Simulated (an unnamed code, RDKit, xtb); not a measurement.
# C4H5F3OS: which of the isomers drawn lies lowest?

A sample of isomers of C4H5F3OS is drawn. Aim: find which of them has the lowest free energy at 298.15 K, then its properties. The sample is small against all isomers, and the most stable one of this formula need not be in it.

The funnel: GFN2-xTB relaxations, single points with a density functional, relaxations at B3LYP-D3(BJ)/def2-SVP, harmonic vibrations (at GFN2-xTB), and a last energy at a higher level. All values are calculated.

## Step 1: Candidates

Isomers were taken from a list of plausible structures; this is a sample, not all of them. That gives 14 candidates.

```csv
label,SMILES,spin
c279,O=[S@@]1[C@@H](F)C[C@H](F)[C@@H]1F,singlet
c308,O=C(CCS)C(F)(F)F,singlet
c425,C=C(OC(F)(F)F)SC,singlet
c512,CC(=O)CSC(F)(F)F,singlet
c529,CC(=S)O[C@H](F)C(F)F,singlet
c538,CS/C=C(\F)OC(F)F,singlet
c597,O=[S@@]1CC[C@@H]1C(F)(F)F,singlet
c620,C[S@](=O)/C=C\C(F)(F)F,singlet
c648,C=C([S@](C)=O)C(F)(F)F,singlet
c656,O=[S@]1C[C@H](C(F)(F)F)C1,singlet
c667,O=CCSCC(F)(F)F,singlet
c717,CCC(=S)OC(F)(F)F,singlet
c760,FCCC(=S)OC(F)F,singlet
c903,C[S@](=O)/C=C/C(F)(F)F,singlet
```

Candidates are built by distance geometry, with a force field where one applies, in up to four conformers (letters a to d).

## Step 2: Search with GFN2-xTB

All 40 starts are relaxed the same way. One of them, c667b (taken from a list of plausible isomers, embedded by distance geometry and MMFF94), in full:

File start.xyz:

```xyz
14
c667b
C     -0.336088     0.651839    -2.737957
C     -0.512326     1.731466    -1.778413
C      1.196431     0.441016     0.075518
C      0.246870     0.279643     1.246505
F     -1.066245     0.284448     0.840845
F      0.355654     1.349024     2.113711
F      0.451944    -0.851983     1.919321
O     -0.692717    -0.496412    -2.589896
S      1.070324     1.998853    -0.890361
H      0.201878     0.985409    -3.721908
H     -0.758694     2.643616    -2.280795
H     -1.265920     1.549159    -1.058919
H      2.212733     0.419653     0.503543
H      1.145670    -0.402538    -0.568908
```

The run is started by

```
$ xtb start.xyz --gfn 2 --opt
```

Output, shortened:

```text
* xtb version 6.7.1
[...]
          :  # basis functions                  47          :
[...]
          :  # electrons                        54          :
[...]
          :  Hamiltonian                  GFN2-xTB          :
[...]
          :  net charge                          0          :
          :  unpaired electrons                  0          :
[...]
   *** convergence criteria satisfied after 11 iterations ***
[...]
   *** GEOMETRY OPTIMIZATION CONVERGED AFTER 19 ITERATIONS ***
[...]
   *** convergence criteria satisfied after 3 iterations ***
[...]
         ::                     SUMMARY                     ::
         :::::::::::::::::::::::::::::::::::::::::::::::::::::
         :: total energy             -32.600244810489 Eh    ::
         :: gradient norm              0.000567800670 Eh/a0 ::
         :: HOMO-LUMO gap              2.872765648121 eV    ::
         ::.................................................::
         :: SCC energy               -32.798784221921 Eh    ::
         :: -> isotropic ES            0.065098948897 Eh    ::
         :: -> anisotropic ES          0.001714182315 Eh    ::
         :: -> anisotropic XC         -0.011023312443 Eh    ::
         :: -> dispersion             -0.010348952049 Eh    ::
         :: repulsion energy           0.198539411432 Eh    ::
         :: add. restraining           0.000000000000 Eh    ::
         :: total charge               0.000000000000 e     ::
         :::::::::::::::::::::::::::::::::::::::::::::::::::::
[...]
        27        2.0000           -0.4037177             -10.9857 (HOMO)
        28                         -0.2981455              -8.1130 (LUMO)
[...]
     #   Z          covCN         q      C6AA      α(0)
     1   6          2.903     0.212    23.529     7.953
     2   6          3.795    -0.048    21.439     6.593
     3   6          3.797    -0.053    21.524     6.606
     4   6          3.358     0.489    16.927     6.464
     5   9          0.791    -0.200    11.236     3.960
     6   9          0.791    -0.195    11.185     3.951
     7   9          0.791    -0.203    11.270     3.966
     8   8          0.856    -0.327    20.275     6.037
     9  16          2.115    -0.091   144.839    20.256
    10   1          0.923     0.035     2.510     2.478
    11   1          0.925     0.085     1.933     2.174
    12   1          0.925     0.092     1.857     2.131
    13   1          0.925     0.095     1.827     2.114
    14   1          0.924     0.108     1.711     2.046
[...]
     #   Z sym  total        # sym  WBO       # sym  WBO       # sym  WBO
 ---------------------------------------------------------------------------
     1   6      3.923 --     8      1.888     2      1.015    10      0.933
     2   6      3.971 --     1      1.015    12      0.965    11      0.963
                             9      0.948
     3   6      3.975 --     9      1.005     4      0.964    13      0.963
                            14      0.951
     4   6      3.839 --     3      0.964     6      0.958     5      0.951
                             7      0.946
     5   9      1.079 --     4      0.951
     6   9      1.084 --     4      0.958
     7   9      1.075 --     4      0.946
     8   8      2.096 --     1      1.888
     9  16      2.175 --     3      1.005     2      0.948
    10   1      0.999 --     1      0.933
[...]
molecular dipole:
                 x           y           z       tot (Debye)
 q only:        0.273       0.702      -0.833
   full:        0.144       0.577      -0.914       2.771
molecular quadrupole (traceless):
[...]
          | TOTAL ENERGY              -32.600244810489 Eh   |
          | GRADIENT NORM               0.000567800670 Eh/α |
          | HOMO-LUMO GAP               2.872765648121 eV   |
           -------------------------------------------------
[...]
```

## Step 3: The minima found

40 of the 40 relaxations converged; 2 ended on a minimum already found. 38 distinct structures remain, the lowest 22 here:

```csv
label,start,SMILES after,spin,energy (kcal/mol)
c717b,drawn,CCC(=S)OC(F)(F)F,singlet,0.0
c717a,drawn,CCC(=S)OC(F)(F)F,singlet,2.5
c760c,drawn,FCCC(=S)OC(F)F,singlet,8.5
c425a,drawn,C=C(OC(F)(F)F)SC,singlet,11.4
c760a,drawn,FCCC(=S)OC(F)F,singlet,12.5
c529d,drawn,CC(=S)O[C@H](F)C(F)F,singlet,12.6
c656b,drawn,O=[S@]1C[C@H](C(F)(F)F)C1,singlet,13.9
c656a,drawn,O=[S@]1C[C@H](C(F)(F)F)C1,singlet,14.0
c529b,drawn,CC(=S)O[C@H](F)C(F)F,singlet,14.2
c760b,drawn,FCCC(=S)OC(F)F,singlet,14.8
c512a,drawn,CC(=O)CSC(F)(F)F,singlet,15.4
c529c,drawn,CC(=S)O[C@H](F)C(F)F,singlet,15.8
c597a,drawn,O=[S@@]1CC[C@@H]1C(F)(F)F,singlet,16.4
c512c,drawn,CC(=O)CSC(F)(F)F,singlet,16.6
c512d,drawn,CC(=O)CSC(F)(F)F,singlet,16.8
c512b,drawn,CC(=O)CSC(F)(F)F,singlet,16.9
c308b,drawn,O=C(CCS)C(F)(F)F,singlet,17.8
c529a,drawn,CC(=S)O[C@H](F)C(F)F,singlet,18.0
c308a,drawn,O=C(CCS)C(F)(F)F,singlet,18.4
c667b,drawn,O=CCSCC(F)(F)F,singlet,18.9
c308c,drawn,O=C(CCS)C(F)(F)F,singlet,20.1
c667a,drawn,O=CCSCC(F)(F)F,singlet,20.2
```

## Step 4: Single points on the low minima

A choice of the minima (the low ones first, few conformers of a pattern, up to a cap) and the lowest that fell apart get a single point at r2SCAN-D4/def2-SVP on the tight-binding geometry, and one at HF/STO-3G for comparison. The lowest singlets are also tried as triplets at the same geometry (label ending in t). Within 30 kcal/mol but not screened, among others: c760b, c529c, c512d, c512b, c529a, c308c, c538c, c538b, c667d, c279a and 5 more. The first, c717b:

File input.yaml:

```yaml
crystal:
  periodic: [false, false, false]
  atoms:
    - {symbol: C, position_ang: [-0.044987, 1.301473, -2.605014]}
    - {symbol: C, position_ang: [0.685681, 1.855064, -1.376326]}
    - {symbol: C, position_ang: [0.822339, 0.793814, -0.338624]}
    - {symbol: C, position_ang: [-0.499631, -0.286211, 1.311556]}
    - {symbol: F, position_ang: [-1.735688, -0.193034, 1.792525]}
    - {symbol: F, position_ang: [0.332952, -0.128112, 2.341067]}
    - {symbol: F, position_ang: [-0.346890, -1.534237, 0.868408]}
    - {symbol: O, position_ang: [-0.362054, 0.644432, 0.361348]}
    - {symbol: S, position_ang: [2.137834, -0.097500, -0.083045]}
    - {symbol: H, position_ang: [0.506979, 0.465202, -3.026718]}
    - {symbol: H, position_ang: [-1.042441, 0.965195, -2.334857]}
    - {symbol: H, position_ang: [-0.129833, 2.079511, -3.358310]}
    - {symbol: H, position_ang: [0.115304, 2.687720, -0.961120]}
    - {symbol: H, position_ang: [1.682252, 2.192999, -1.658971]}
basis:
  gaussian:
    orbitals: def2-SVP
hamiltonian:
  xc: {name: r2SCAN}
  dispersion: d4
scf:
  lower_state_search: off
```

The run is started by

```
$ dft run input.yaml --threads 4 --pin off --max-ram 7830MiB --events-out events.jsonl --progress --plain --runs-dir runs
```

Output, shortened:

```text
Warning: RAYON_NUM_THREADS=4 ignored (pool sized by the plan → 4); use --threads N
Functional definition: r2SCAN
  name "r2SCAN"
[...]
1714 factors; their error is unknown
[...]
mean field -25240.72647267 eV, -927.5795890918 hartree, gradient 8.0e-6 eV, S^2 0.000000; 0 other end points of the search recorded, 0 dependent functions left out
reference -25240.72648099 eV, -927.5795893975 hartree; 40, 40 occupied and 115, 115 virtual orbitals, 1714 factors
Total energy: -25240.82190655 eV, -927.5830962221 hartree
Checks for a lower state left out: stability, starts, cluster_reference, orbital_swaps, neighbouring_geometries, increment
```

It took 2.2 s on 4 threads of Arm Neoverse V1, shared host; peak memory 0.22 GiB.

Relative energies in kcal/mol, each column from its lowest structure that stays in one piece:

```csv
label,SMILES,spin,GFN2-xTB,HF/STO-3G,r2SCAN-D4/def2-SVP
c717b,CCC(=S)OC(F)(F)F,singlet,0.0,1.9,0.0
c308b,O=C(CCS)C(F)(F)F,singlet,17.8,9.8,3.4
c717a,CCC(=S)OC(F)(F)F,singlet,2.5,7.7,3.6
c512a,CC(=O)CSC(F)(F)F,singlet,15.4,0.0,4.5
c667b,O=CCSCC(F)(F)F,singlet,18.9,9.4,4.6
c308a,O=C(CCS)C(F)(F)F,singlet,18.4,9.3,4.7
c667a,O=CCSCC(F)(F)F,singlet,20.2,7.7,5.6
c512c,CC(=O)CSC(F)(F)F,singlet,16.6,0.2,5.8
c760c,FCCC(=S)OC(F)F,singlet,8.5,18.6,13.5
c529d,CC(=S)O[C@H](F)C(F)F,singlet,12.6,22.2,15.0
c529b,CC(=S)O[C@H](F)C(F)F,singlet,14.2,23.6,15.2
c425a,C=C(OC(F)(F)F)SC,singlet,11.4,10.3,16.3
c760a,FCCC(=S)OC(F)F,singlet,12.5,24.7,18.3
c656b,O=[S@]1C[C@H](C(F)(F)F)C1,singlet,13.9,100.1,37.7
c656a,O=[S@]1C[C@H](C(F)(F)F)C1,singlet,14.0,101.4,38.9
c597a,O=[S@@]1CC[C@@H]1C(F)(F)F,singlet,16.4,104.5,41.1
c717bt,CCC(=S)OC(F)(F)F,triplet,–,–,61.8
c308bt,O=C(CCS)C(F)(F)F,triplet,–,–,84.4
```


## Step 5: Refinement at B3LYP-D3(BJ)/def2-SVP

6 candidates are relaxed at B3LYP-D3(BJ)/def2-SVP (chosen among the lowest in one piece, one conformer a pattern). The first, c717b:

input.yaml: that of step 4 with these lines changed.

```diff
@@ -21,5 +21,7 @@
 hamiltonian:
-  xc: {name: r2SCAN}
-  dispersion: d4
+  xc: {name: B3LYP}
+  dispersion: d3bj
 scf:
-  lower_state_search: off
+  lower_state_search: "off"
+relax:
+  f_tol: 0.006
```

The run is started by

```
$ dft run input.yaml --threads 4 --pin off --max-ram 7830MiB --events-out events.jsonl --progress --plain --runs-dir runs
```

Output:

```text
Warning: RAYON_NUM_THREADS=4 ignored (pool sized by the plan → 4); use --threads N
The last accepted step is kept in runs//last_step.txt (removed where the run ends without a failure and the disk answers)
Functional definition: B3LYP
  name "B3LYP"
  parameter a0 = 0.2
  parameter ax = 0.72
  parameter ac = 0.81
  exchange = (1 - a0 - ax)*slater_x + ax*b88_x + a0*exact_x
  correlation = (1 - ac)*vwn_rpa_c + ac*lyp_c
these checks for a lower state are left out or cut short: stability, starts, cluster_reference, orbital_swaps, neighbouring_geometries, increment
1684 factors; integrals over basis functions are off by at most 2.6e-4 eV
mean field evaluation 1: about -25239.5257 eV, gradient 6.7e1 eV
mean field evaluation 2: about -25230.5610 eV, gradient 9.4e1 eV
mean field evaluation 4: about -25248.3099 eV, gradient 7.7e0 eV
mean field evaluation 8: about -25248.5111 eV, gradient 1.1e-1 eV
mean field evaluation 16: about -25248.5111 eV, gradient 9.5e-6 eV
mean field -25248.51109406 eV, -927.8656686514 hartree, gradient 4.6e-6 eV, S^2 0.000000; 0 other end points of the search recorded, 0 dependent functions left out
the calculation of the forces begins
reference -25248.51132061 eV, -927.8656769766 hartree; 40, 40 occupied and 115, 115 virtual orbitals, 1684 factors
relax step   1: F+E_penalty+E_count = -25249.09758044 eV  Δ(F+E_penalty+E_count) = +0.000e0 eV  max|allowed force component| = 1.463e0 eV/Å  Δτ_max = 0.0000 Å  (16 SCF iters, accepted)
these checks for a lower state are left out or cut short: stability, starts, cluster_reference, orbital_swaps, neighbouring_geometries, increment
1684 factors; integrals over basis functions are off by at most 2.7e-4 eV
mean field -25248.59136849 eV, -927.8686186820 hartree, gradient 2.7e-6 eV, S^2 0.000000; 0 other end points of the search recorded, 0 dependent functions left out
the calculation of the forces begins
reference -25248.59159540 eV, -927.8686270208 hartree; 40, 40 occupied and 115, 115 virtual orbitals, 1684 factors
relax step   2: F+E_penalty+E_count = -25249.17184307 eV  Δ(F+E_penalty+E_count) = -7.426e-2 eV  max|allowed force component| = 7.947e-1 eV/Å  Δτ_max = 0.0672 Å  (21 SCF iters, accepted)
these checks for a lower state are left out or cut short: stability, starts, cluster_reference, orbital_swaps, neighbouring_geometries, increment
1684 factors; integrals over basis functions are off by at most 2.7e-4 eV
mean field evaluation 32: about -25248.6083 eV, gradient 1.2e-6 eV
mean field -25248.60831112 eV, -927.8692413121 hartree, gradient 1.3e-6 eV, S^2 0.000000; 0 other end points of the search recorded, 0 dependent functions left out
the calculation of the forces begins
reference -25248.60853870 eV, -927.8692496758 hartree; 40, 40 occupied and 115, 115 virtual orbitals, 1684 factors
relax step   3: F+E_penalty+E_count = -25249.18559270 eV  Δ(F+E_penalty+E_count) = -1.375e-2 eV  max|allowed force component| = 2.295e-1 eV/Å  Δτ_max = 0.0449 Å  (22 SCF iters, accepted)
[... from here on, the SCF cycles and remarks between the steps are left out ...]
relax step   4: F+E_penalty+E_count = -25249.18932112 eV  Δ(F+E_penalty+E_count) = -3.728e-3 eV  max|allowed force component| = 1.159e-1 eV/Å  Δτ_max = 0.0258 Å  (21 SCF iters, accepted)
relax step   5: F+E_penalty+E_count = -25249.19028780 eV  Δ(F+E_penalty+E_count) = -9.667e-4 eV  max|allowed force component| = 2.835e-2 eV/Å  Δτ_max = 0.0073 Å  (15 SCF iters, accepted)
relax step   6: F+E_penalty+E_count = -25249.19082901 eV  Δ(F+E_penalty+E_count) = -5.412e-4 eV  max|allowed force component| = 3.278e-2 eV/Å  Δτ_max = 0.0202 Å  (21 SCF iters, accepted)
relax step   7: F+E_penalty+E_count = -25249.19204142 eV  Δ(F+E_penalty+E_count) = -1.212e-3 eV  max|allowed force component| = 7.195e-2 eV/Å  Δτ_max = 0.0838 Å  (20 SCF iters, accepted)
relax step   8: F+E_penalty+E_count = -25249.19241929 eV  Δ(F+E_penalty+E_count) = -3.779e-4 eV  max|allowed force component| = 6.430e-2 eV/Å  Δτ_max = 0.0141 Å  (22 SCF iters, accepted)
relax step   9: F+E_penalty+E_count = -25249.19276047 eV  Δ(F+E_penalty+E_count) = -3.412e-4 eV  max|allowed force component| = 3.083e-2 eV/Å  Δτ_max = 0.0283 Å  (21 SCF iters, accepted)
relax step  10: F+E_penalty+E_count = -25249.19282328 eV  Δ(F+E_penalty+E_count) = -6.281e-5 eV  max|allowed force component| = 1.909e-2 eV/Å  Δτ_max = 0.0160 Å  (21 SCF iters, accepted)
relax step  11: F+E_penalty+E_count = -25249.19282813 eV  Δ(F+E_penalty+E_count) = -4.850e-6 eV  max|allowed force component| = 1.345e-2 eV/Å  Δτ_max = 0.0084 Å  (22 SCF iters, accepted)
relax step  12: F+E_penalty+E_count = -25249.19281341 eV  Δ(F+E_penalty+E_count) = +1.471e-5 eV  max|allowed force component| = 2.030e-2 eV/Å  Δτ_max = 0.0062 Å  (15 SCF iters, rejected (line search))
these checks for a lower state are left out or cut short: stability, starts, cluster_reference, orbital_swaps, neighbouring_geometries, increment
1684 factors; integrals over basis functions are off by at most 2.7e-4 eV
mean field evaluation 96: about -25248.6158 eV, gradient 1.6e-1 eV
mean field -25248.61585449 eV, -927.8695185260 hartree, gradient 1.3e-6 eV, S^2 0.000000; 0 other end points of the search recorded, 0 dependent functions left out
the calculation of the forces begins
reference -25248.61608227 eV, -927.8695268966 hartree; 40, 40 occupied and 115, 115 virtual orbitals, 1684 factors
relax step  13: F+E_penalty+E_count = -25249.19284098 eV  Δ(F+E_penalty+E_count) = -1.286e-5 eV  max|allowed force component| = 1.294e-3 eV/Å  Δτ_max = 0.0023 Å  (14 SCF iters, accepted)
Total energy: -25249.19306876 eV, -927.8907307592 hartree
Atom 0 at    -0.115471     1.307527    -2.559358 Å, force     0.000247    -0.000609     0.000184 eV/Å
Atom 1 at     0.738289     1.830237    -1.394007 Å, force     0.000370     0.000475    -0.000431 eV/Å
Atom 2 at     0.917764     0.796996    -0.316534 Å, force    -0.000092     0.001294    -0.000186 eV/Å
Atom 3 at    -0.522752    -0.323297     1.283704 Å, force    -0.000335    -0.000073     0.000023 eV/Å
Atom 4 at    -1.809016    -0.223400     1.597991 Å, force     0.000251     0.000095    -0.000022 eV/Å
Atom 5 at     0.200157    -0.074522     2.368867 Å, force     0.000054     0.000032     0.000200 eV/Å
Atom 6 at    -0.281061    -1.562551     0.872364 Å, force    -0.000131    -0.000005     0.000220 eV/Å
Atom 7 at    -0.300684     0.602482     0.290173 Å, force    -0.001020    -0.001051     0.000177 eV/Å
Atom 8 at     2.296566     0.018884     0.041854 Å, force     0.000425    -0.000333    -0.000229 eV/Å
Atom 9 at     0.358313     0.428987    -3.023500 Å, force     0.000010     0.000016    -0.000199 eV/Å
Atom 10 at    -1.119552     1.018976    -2.215846 Å, force    -0.000179    -0.000019     0.000073 eV/Å
Atom 11 at    -0.224316     2.086108    -3.328946 Å, force     0.000092     0.000157     0.000232 eV/Å
Atom 12 at     0.249157     2.710507    -0.941744 Å, force     0.000132    -0.000172     0.000282 eV/Å
Atom 13 at     1.734424     2.129383    -1.743099 Å, force     0.000175     0.000193    -0.000325 eV/Å
Dipole moment:    -0.139317     0.317872    -0.346467 e Å
Checks for a lower state left out: stability, starts, cluster_reference, orbital_swaps, neighbouring_geometries, increment
```

Run time: 35 s. Hardware: 4 threads of Arm Neoverse V1, shared host; peak memory 0.44 GiB.

Energy change by step (eV): 0.0000, -0.0743, -0.0880, -0.0917, -0.0927, -0.0932, -0.0945, -0.0948, -0.0952, -0.0952, -0.0952, -0.0952, -0.0953.

After the run. Bond lengths: C1–C2 1.536 Å, C2–C3 1.504 Å, C4–F5 1.328 Å, C4–F6 1.327 Å, C4–F7 1.328 Å, C3–O8 1.375 Å, C4–O8 1.376 Å, C3–S9 1.623 Å, C1–H10 1.101 Å, C1–H11 1.100 Å, C1–H12 1.100 Å, C2–H13 1.104 Å, C2–H14 1.097 Å. Some angles: C1–C2–C3 112.1°, C2–C3–O8 107.9°, C2–C3–S9 126.1°, O8–C3–S9 126.0°, F5–C4–F6 108.7°, F5–C4–F7 108.7°, F5–C4–O8 106.1°, F6–C4–F7 109.2°, F6–C4–O8 112.1°, F7–C4–O8 112.0°.

## Step 6: After refinement

```csv
label,spin,r2SCAN-D4/def2-SVP (kcal/mol),"B3LYP-D3(BJ)/def2-SVP, relaxed (kcal/mol)",time
c717b,singlet,0.0,0.0,35 s
c308b,singlet,3.4,2.2,27 s
c667b,singlet,4.6,2.8,23 s
c512a,singlet,4.5,3.4,52 s
c760c,singlet,13.5,11.3,30 s
c529d,singlet,15.0,13.0,44 s
```

c717b: Bond lengths: C1–C2 1.536 Å, C2–C3 1.504 Å, C4–F5 1.328 Å, C4–F6 1.327 Å, C4–F7 1.328 Å, C3–O8 1.375 Å, C4–O8 1.376 Å, C3–S9 1.623 Å, C1–H10 1.101 Å, C1–H11 1.100 Å, C1–H12 1.100 Å, C2–H13 1.104 Å, C2–H14 1.097 Å. Some angles: C1–C2–C3 112.1°, C2–C3–O8 107.9°, C2–C3–S9 126.1°, O8–C3–S9 126.0°, F5–C4–F6 108.7°, F5–C4–F7 108.7°, F5–C4–O8 106.1°, F6–C4–F7 109.2°, F6–C4–O8 112.1°, F7–C4–O8 112.0°.

c308b: Bond lengths: C1–C2 1.509 Å, C2–C3 1.523 Å, C1–C4 1.552 Å, C4–F5 1.325 Å, C4–F6 1.344 Å, C4–F7 1.345 Å, C1–O8 1.203 Å, C3–S9 1.835 Å, C2–H10 1.103 Å, C2–H11 1.106 Å, C3–H12 1.099 Å, C3–H13 1.099 Å, S9–H14 1.352 Å. Some angles: C1–C2–C3 113.6°, C2–C1–C4 115.1°, C2–C1–O8 125.4°, C4–C1–O8 119.5°, C2–C3–S9 114.3°, C1–C4–F5 111.9°, C1–C4–F6 109.7°, C1–C4–F7 109.9°, F5–C4–F6 108.8°, F5–C4–F7 108.7°.

c667b: Bond lengths: C1–C2 1.507 Å, C3–C4 1.517 Å, C4–F5 1.347 Å, C4–F6 1.339 Å, C4–F7 1.344 Å, C1–O8 1.208 Å, C2–S9 1.843 Å, C3–S9 1.821 Å, C1–H10 1.120 Å, C2–H11 1.100 Å, C2–H12 1.097 Å, C3–H13 1.099 Å, C3–H14 1.100 Å. Some angles: C1–C2–S9 106.3°, C2–C1–O8 123.4°, C3–C4–F5 111.9°, C3–C4–F6 112.2°, C3–C4–F7 110.0°, F5–C4–F6 107.5°, F5–C4–F7 107.4°, F6–C4–F7 107.7°, C4–C3–S9 114.1°, C2–S9–C3 99.6°.

c512a: Bond lengths: C1–C2 1.511 Å, C2–C3 1.533 Å, C4–F5 1.337 Å, C4–F6 1.345 Å, C4–F7 1.333 Å, C2–O8 1.208 Å, C3–S9 1.829 Å, C4–S9 1.820 Å, C1–H10 1.101 Å, C1–H11 1.097 Å, C1–H12 1.101 Å, C3–H13 1.103 Å, C3–H14 1.098 Å. Some angles: C1–C2–C3 118.0°, C1–C2–O8 123.1°, C3–C2–O8 118.9°, C2–C3–S9 116.6°, F5–C4–F6 106.7°, F5–C4–F7 108.6°, F5–C4–S9 112.5°, F6–C4–F7 108.2°, F6–C4–S9 112.5°, F7–C4–S9 108.2°.

(Continued in part 2 of 2.)
